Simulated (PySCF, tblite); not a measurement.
# C3H5F3SeSi: geometry, infrared bands and NMR shifts

Wanted: the infrared bands and NMR shifts of C3H5F3SeSi (`FC(F)=C(F)C[SiH2][SeH]`), by calculation.

Computed with tblite 0.8.0 and PySCF 2.14.0, with density-fitted response routines of our own, on a single molecule in the gas phase. Atoms are numbered from 0 throughout.

### 1 The starting structure

13 atoms, charge 0, multiplicity 1; geometry from: force field or distance geometry start.

Bonds of the start (Å): F0–C1 1.36, C1–F2 1.34, C1–C3 1.33, C3–F4 1.34, C3–C5 1.49, C5–Si6 1.85, Si6–Se7 2.28, C5–H8 1.12, C5–H9 1.13, Si6–H10 1.48, Si6–H11 1.49, Se7–H12 1.54.

### 2 Relaxing the molecule with GFN2-xTB

What the job is given:

```
{"job": {"kind": "relax", "xc": "GFN2-xTB", "basis": "xTB"}, "charge": 0, "multiplicity": 1}
F     -2.720600    -0.721800     0.767900
C     -2.228200     0.447000     0.265200
F     -3.035200     1.424000    -0.156700
C     -0.909900     0.642800     0.200400
F     -0.469400     1.815700    -0.287100
C      0.071000    -0.386600     0.659000
Si     1.227900    -0.963800    -0.670800
Se     2.835600     0.588500    -1.120800
H     -0.497600    -1.226700     1.134800
H      0.641500     0.100600     1.510000
H      0.525800    -1.359600    -1.908800
H      1.902400    -2.196700    -0.177800
H      2.652300     1.837100    -0.233100
```

Command:

```sh
$ OMP_NUM_THREADS=1 python probes_run.py task.json out
```

One launch serves the whole session: the jobs run in the order shown.

Output:

```text
step      E/eV     max force
  0    -763.23852    2.350
  1    -763.41345    1.091
  2    -763.50115    0.793
  3    -763.54647    0.808
  4    -763.58751    0.676
  5    -763.62427    0.513
  6    -763.64069    0.447
  7    -763.65506    0.316
  8    -763.66344    0.345
  9    -763.67210    0.317
 10    -763.67948    0.298
 11    -763.68522    0.259
 12    -763.68882    0.150
 13    -763.69145    0.134
 14    -763.69361    0.141
 15    -763.69515    0.111
 16    -763.69617    0.074
 17    -763.69708    0.086
 18    -763.69805    0.098
 19    -763.69898    0.095
 20    -763.69984    0.077
 21    -763.70080    0.089
 22    -763.70230    0.144
 23    -763.70469    0.225
 24    -763.70785    0.248
 25    -763.71114    0.178
 26    -763.71411    0.154
 27    -763.71618    0.155
 28    -763.71751    0.102
 29    -763.71837    0.073
 30    -763.71895    0.065
 31    -763.71955    0.093
 32    -763.72024    0.094
 33    -763.72085    0.079
 34    -763.72130    0.053
 35    -763.72172    0.068
 36    -763.72224    0.101
 37    -763.72284    0.096
 38    -763.72342    0.069
 39    -763.72401    0.081
 40    -763.72479    0.096
 41    -763.72620    0.177
 42    -763.72813    0.219
 43    -763.72995    0.181
 44    -763.73105    0.123
 45    -763.73207    0.148
 46    -763.73317    0.143
 47    -763.73510    0.121
 48    -763.73644    0.084
 49    -763.73732    0.065
 50    -763.73783    0.058
 51    -763.73822    0.065
 52    -763.73870    0.049
 53    -763.73924    0.039
 54    -763.73951    0.032
 55    -763.73965    0.026
 56    -763.73978    0.026
 57    -763.73990    0.022
 58    -763.73999    0.022
 59    -763.74004    0.019
 60    -763.74010    0.016
 61    -763.74016    0.020
 62    -763.74024    0.024
 63    -763.74029    0.027
 64    -763.74034    0.025
 65    -763.74041    0.022
 66    -763.74051    0.027
 67    -763.74059    0.020
 68    -763.74064    0.015
 69    -763.74066    0.015
 70    -763.74070    0.018
 71    -763.74076    0.028
 72    -763.74088    0.036
 73    -763.74104    0.030
 74    -763.74115    0.028
 75    -763.74122    0.025
 76    -763.74128    0.020
 77    -763.74135    0.022
 78    -763.74144    0.023
 79    -763.74152    0.022
 80    -763.74157    0.025
 81    -763.74161    0.022
 82    -763.74167    0.018
 83    -763.74175    0.023
 84    -763.74183    0.020
 85    -763.74187    0.022
 86    -763.74190    0.020
 87    -763.74194    0.020
 88    -763.74202    0.031
 89    -763.74216    0.041
 90    -763.74230    0.037
 91    -763.74239    0.020
 92    -763.74242    0.016
 93    -763.74245    0.018
 94    -763.74250    0.020
 95    -763.74259    0.023
 96    -763.74268    0.019
 97    -763.74272    0.010
 98    -763.74273    0.005
```

The steps of the relaxation: (not every step is listed)

| step | energy from step 0 (eV) | largest force (eV/Å) |
| --- | --- | --- |
| 0 | 0.0000 | 2.3503 |
| 1 | -0.1749 | 1.0910 |
| 2 | -0.2626 | 0.7930 |
| 3 | -0.3080 | 0.8082 |
| 4 | -0.3490 | 0.6762 |
| 5 | -0.3858 | 0.5127 |
| 6 | -0.4022 | 0.4465 |
| 7 | -0.4165 | 0.3164 |
| 8 | -0.4249 | 0.3454 |
| 16 | -0.4577 | 0.0737 |
| 24 | -0.4693 | 0.2484 |
| 32 | -0.4817 | 0.0936 |
| 40 | -0.4863 | 0.0956 |
| 48 | -0.4979 | 0.0837 |
| 56 | -0.5013 | 0.0263 |
| 64 | -0.5018 | 0.0252 |
| 72 | -0.5024 | 0.0358 |
| 80 | -0.5031 | 0.0248 |
| 88 | -0.5035 | 0.0307 |
| 93 | -0.5039 | 0.0182 |
| 94 | -0.5040 | 0.0199 |
| 95 | -0.5041 | 0.0227 |
| 96 | -0.5042 | 0.0186 |
| 97 | -0.5042 | 0.0099 |
| 98 | -0.5042 | 0.0051 |

Distances of close pairs at the start and the end, largest changes first:

| bond | before (Å) | after (Å) | change (Å) |
| --- | --- | --- | --- |
| Se7–H12 | 1.543 | 1.432 | -0.111 |
| C5–Si6 | 1.855 | 1.928 | +0.073 |
| C5–H9 | 1.134 | 1.091 | -0.044 |
| C5–H8 | 1.120 | 1.086 | -0.034 |
| Si6–H11 | 1.489 | 1.457 | -0.032 |
| F0–C1 | 1.364 | 1.332 | -0.032 |
| C3–C5 | 1.494 | 1.477 | -0.017 |
| Si6–H10 | 1.477 | 1.461 | -0.016 |

The end geometry stands in the next job.

### 3 Vibrational analysis with GFN2-xTB

What the job is given:

```
{"job": {"kind": "ir", "xc": "GFN2-xTB", "basis": "xTB"}, "charge": 0, "multiplicity": 1}
F     -2.778444    -0.631606     0.390609
C     -2.122466     0.507285     0.171803
F     -2.945266     1.452200    -0.263922
C     -0.818050     0.633171     0.381363
F     -0.244512     1.830825     0.119428
C      0.108953    -0.428639     0.821749
Si     1.269683    -0.990448    -0.611524
Se     2.832144     0.606684    -1.027509
H     -0.466785    -1.275921     1.183046
H      0.716546    -0.048169     1.643714
H      0.447440    -1.245849    -1.792372
H      2.018404    -2.155020    -0.157419
H      1.977965     1.745972    -0.876693
```

Output:

```text
mode    cm-1     km/mol
  1      20.5      1.28
  2      56.5      1.11
  3      94.2      0.50
  4     120.0      1.44
  5     140.8     21.11
  6     193.5      2.06
  7     200.4     17.03
  8     325.2      1.07
  9     368.7     31.76
 10     398.9      6.73
 11     428.5     48.73
 12     448.7      9.48
 13     469.7      5.71
 14     517.9      1.76
 15     570.6      4.31
 16     606.2    131.98
 17     677.5     67.93
 18     716.2    183.86
 19     742.3    189.36
 20     770.8    166.86
 21     794.3     98.85
 22    1022.9    312.35
 23    1149.4     88.54
 24    1198.6    186.43
 25    1208.2    116.12
 26    1227.3     97.95
 27    1431.5      8.30
 28    1785.1     42.67
 29    2126.5    221.51
 30    2276.7    227.66
 31    2318.1    241.29
 32    2982.8     17.38
 33    3038.6      4.40
```

The strongest bands and the atoms that carry them (share of the mass-weighted mode):

| cm⁻¹ | km/mol | atoms |
| --- | --- | --- |
| 716 | 183.9 | C5 31 %, Si6 19 %, H11 17 %, H9 10 % |
| 742 | 189.4 | H10 49 %, H11 44 % |
| 771 | 166.9 | C5 27 %, H8 15 %, F2 14 %, H9 11 % |
| 1023 | 312.4 | H8 26 %, C3 21 %, F4 15 %, H9 11 % |
| 1199 | 186.4 | C1 71 %, F0 13 %, F2 13 % |
| 2126 | 221.5 | H12 99 % |
| 2277 | 227.7 | H10 97 % |
| 2318 | 241.3 | H11 96 % |

### 4 Shielding tensors: PBE0/pcSseg-1

The job, as its differences from that of step 3:

```diff
@@ -1,2 +1,2 @@
-{"job": {"kind": "ir", "xc": "GFN2-xTB", "basis": "xTB"}, "charge": 0, "multiplicity": 1}
+{"job": {"kind": "nmr", "xc": "PBE0", "basis": "pcSseg-1"}, "charge": 0, "multiplicity": 1}
 F     -2.778444    -0.631606     0.390609
```

Method: GIAO PBE0/pcSseg-1 NMR shielding, non-relativistic, gas phase.

Output:

```text
coarse grid: 57544 points
cycle   1  E = -3106.6574144347  dE =  7.640e-02  |g| = 9.709e-01  |ddm| = 3.472e+00
cycle   2  E = -3106.5653719445  dE =  9.204e-02  |g| = 1.129e+00  |ddm| = 1.180e+00
cycle   3  E = -3106.7517586454  dE = -1.864e-01  |g| = 2.228e-01  |ddm| = 8.366e-01
cycle   4  E = -3106.7591487944  dE = -7.390e-03  |g| = 4.853e-02  |ddm| = 1.661e-01
cycle   5  E = -3106.7594748004  dE = -3.260e-04  |g| = 1.884e-02  |ddm| = 5.153e-02
cycle   6  E = -3106.7595368037  dE = -6.200e-05  |g| = 3.823e-03  |ddm| = 1.678e-02
cycle   7  E = -3106.7595393635  dE = -2.560e-06  |g| = 1.362e-03  |ddm| = 4.208e-03
final grid: 120296 points
cycle   8  E = -3106.7594674035  dE =  5.416e-07  |g| = 2.114e-03  |ddm| = 3.748e-03
cycle   9  E = -3106.7594656433  dE =  1.760e-06  |g| = 3.451e-03  |ddm| = 4.434e-03
cycle  10  E = -3106.7594684587  dE = -2.815e-06  |g| = 2.500e-04  |ddm| = 2.797e-03
cycle  11  E = -3106.7594684730  dE = -1.428e-08  |g| = 2.742e-05  |ddm| = 2.268e-04
cycle  12  E = -3106.7594684731  dE = -1.073e-10  |g| = 8.007e-06  |ddm| = 2.668e-05
converged SCF energy = -3106.7594684731

GIAO shielding tensors (ppm)
atom      isotropic    diamagn.    paramagn.     s11        s22        s33       span
  0 F      297.231     474.753    -177.522    250.350    301.963    339.381     89.030
  1 C       20.845     251.041    -230.196    -38.041     43.325     57.251     95.293
  2 F      278.489     470.303    -191.813    256.551    286.469    292.449     35.898
  3 C       47.283     252.699    -205.416      8.725     53.636     79.489     70.765
  4 F      355.614     474.805    -119.191    288.741    370.002    408.098    119.356
  5 C      168.120     253.780     -85.659    165.160    167.404    171.797      6.637
  6 Si     373.635     878.300    -504.666    327.494    390.651    402.759     75.265
  7 Se    2245.302    3000.969    -755.667   2001.410   2178.253   2556.243    554.833
  8 H       29.642      31.049      -1.407     24.430     28.571     35.926     11.496
  9 H       29.633      30.118      -0.486     26.160     27.709     35.029      8.869
 10 H       26.618      28.369      -1.751     22.083     25.313     32.458     10.374
 11 H       26.752      27.950      -1.198     22.576     24.789     32.893     10.317
 12 H       30.962      31.361      -0.399     19.308     26.789     46.789     27.480
```

Run time: 53 s. Hardware: 1 thread of Arm Neoverse N1, shared host; peak memory 0.79 GiB.

The references, computed at this level on geometries of the same kind, shield at (ppm): 1H TMS 31.72, 13C TMS 186.9, 29Si TMS 349.2, 19F CFCl3 170.9, 77Se Me2Se 1758. Their shielding less the atom's gives the shift. The references are single molecules in the gas phase, so shifts against H2O, NH3, PH3, H3PO4 or CFCl3 are not on the usual liquid scales and can be off by tens of ppm. Atoms listed in one row are averaged.

| atoms | environment | σ (ppm) | δ (ppm) |
| --- | --- | --- | --- |
| C1 | fully substituted alkene carbon | 20.8 | 166.1 |
| C3 | fully substituted alkene carbon | 47.3 | 139.6 |
| C5 | allylic sp3 CH2 bonded to Si | 168.1 | 18.8 |
| H10, H11 | hydrogen on a silicon bonded to C, Se | 26.69 | 5.03 |
| H8, H9 | hydrogen on an allylic sp3 CH2 bonded to Si | 29.64 | 2.08 |
| H12 | hydrogen on a selenium bonded to Si | 30.96 | 0.75 |
| F2 | vinylic fluorine | 278.5 | -107.5 |
| F0 | vinylic fluorine | 297.2 | -126.3 |
| F4 | vinylic fluorine | 355.6 | -184.7 |
| Si6 | silicon bonded to C, Se, 2 H | 373.6 | -24.5 |
| Se7 | selenium bonded to Si, H | 2245 | -487 |

Charges from the same density, by scheme (e):

| atoms | Mulliken | IAO | Hirshfeld | ESP fit |
| --- | --- | --- | --- | --- |
| F0 | -0.25 | -0.25 | -0.07 | -0.13 |
| C1 | 0.55 | 0.49 | 0.14 | 0.32 |
| F2 | -0.24 | -0.23 | -0.07 | -0.14 |
| C3 | 0.07 | 0.19 | 0.04 | 0.08 |
| F4 | -0.28 | -0.27 | -0.07 | -0.13 |
| C5 | -0.49 | -0.56 | -0.17 | -0.58 |
| Si6 | 0.68 | 0.65 | 0.30 | 0.31 |
| Se7 | -0.42 | -0.23 | -0.10 | -0.29 |

Mayer bond orders: F0–C1 1.00, C1–F2 1.01, C1–C3 1.73, C3–F4 0.93, C3–C5 1.03, C5–Si6 0.85, Si6–Se7 1.00.

### 5 What came out

```
                                                              quantity                       value
                             strongest single infrared mode (GFN2-xTB)       1023 cm⁻¹, 312 km/mol
                                          zero-point energy (GFN2-xTB)               43.5 kcal/mol
                                13C shifts against TMS (PBE0/pcSseg-1)      166.1, 139.6, 18.8 ppm
1H shifts against TMS (PBE0/pcSseg-1, means over atoms taken as alike)        5.03, 2.08, 0.75 ppm
                              19F shifts against CFCl3 (PBE0/pcSseg-1)  -107.5, -126.3, -184.7 ppm
                               29Si shifts against TMS (PBE0/pcSseg-1)                   -24.5 ppm
                             77Se shifts against Me2Se (PBE0/pcSseg-1)                    -487 ppm
```

In words: The optimisation took 98 steps and gained 0.504 eV; among the close pairs (by a distance rule), Se7–H12 changed most, from 1.543 to 1.432 Å. No mode is imaginary among the 33: a minimum at this level. The strongest single mode, at 1023 cm⁻¹, is spread over several atoms, H8, C3, F4, H9 among them. GFN2-xTB is a fitted tight-binding method: band positions and strengths are rough. Its intensities can rank the bands wrongly. At PBE0/pcSseg-1: Shielding is most anisotropic at Se7 (span 555 ppm, paramagnetic term -756 ppm). Spin-orbit coupling is left out, which matters for shieldings and couplings at and beside the heavy atoms.
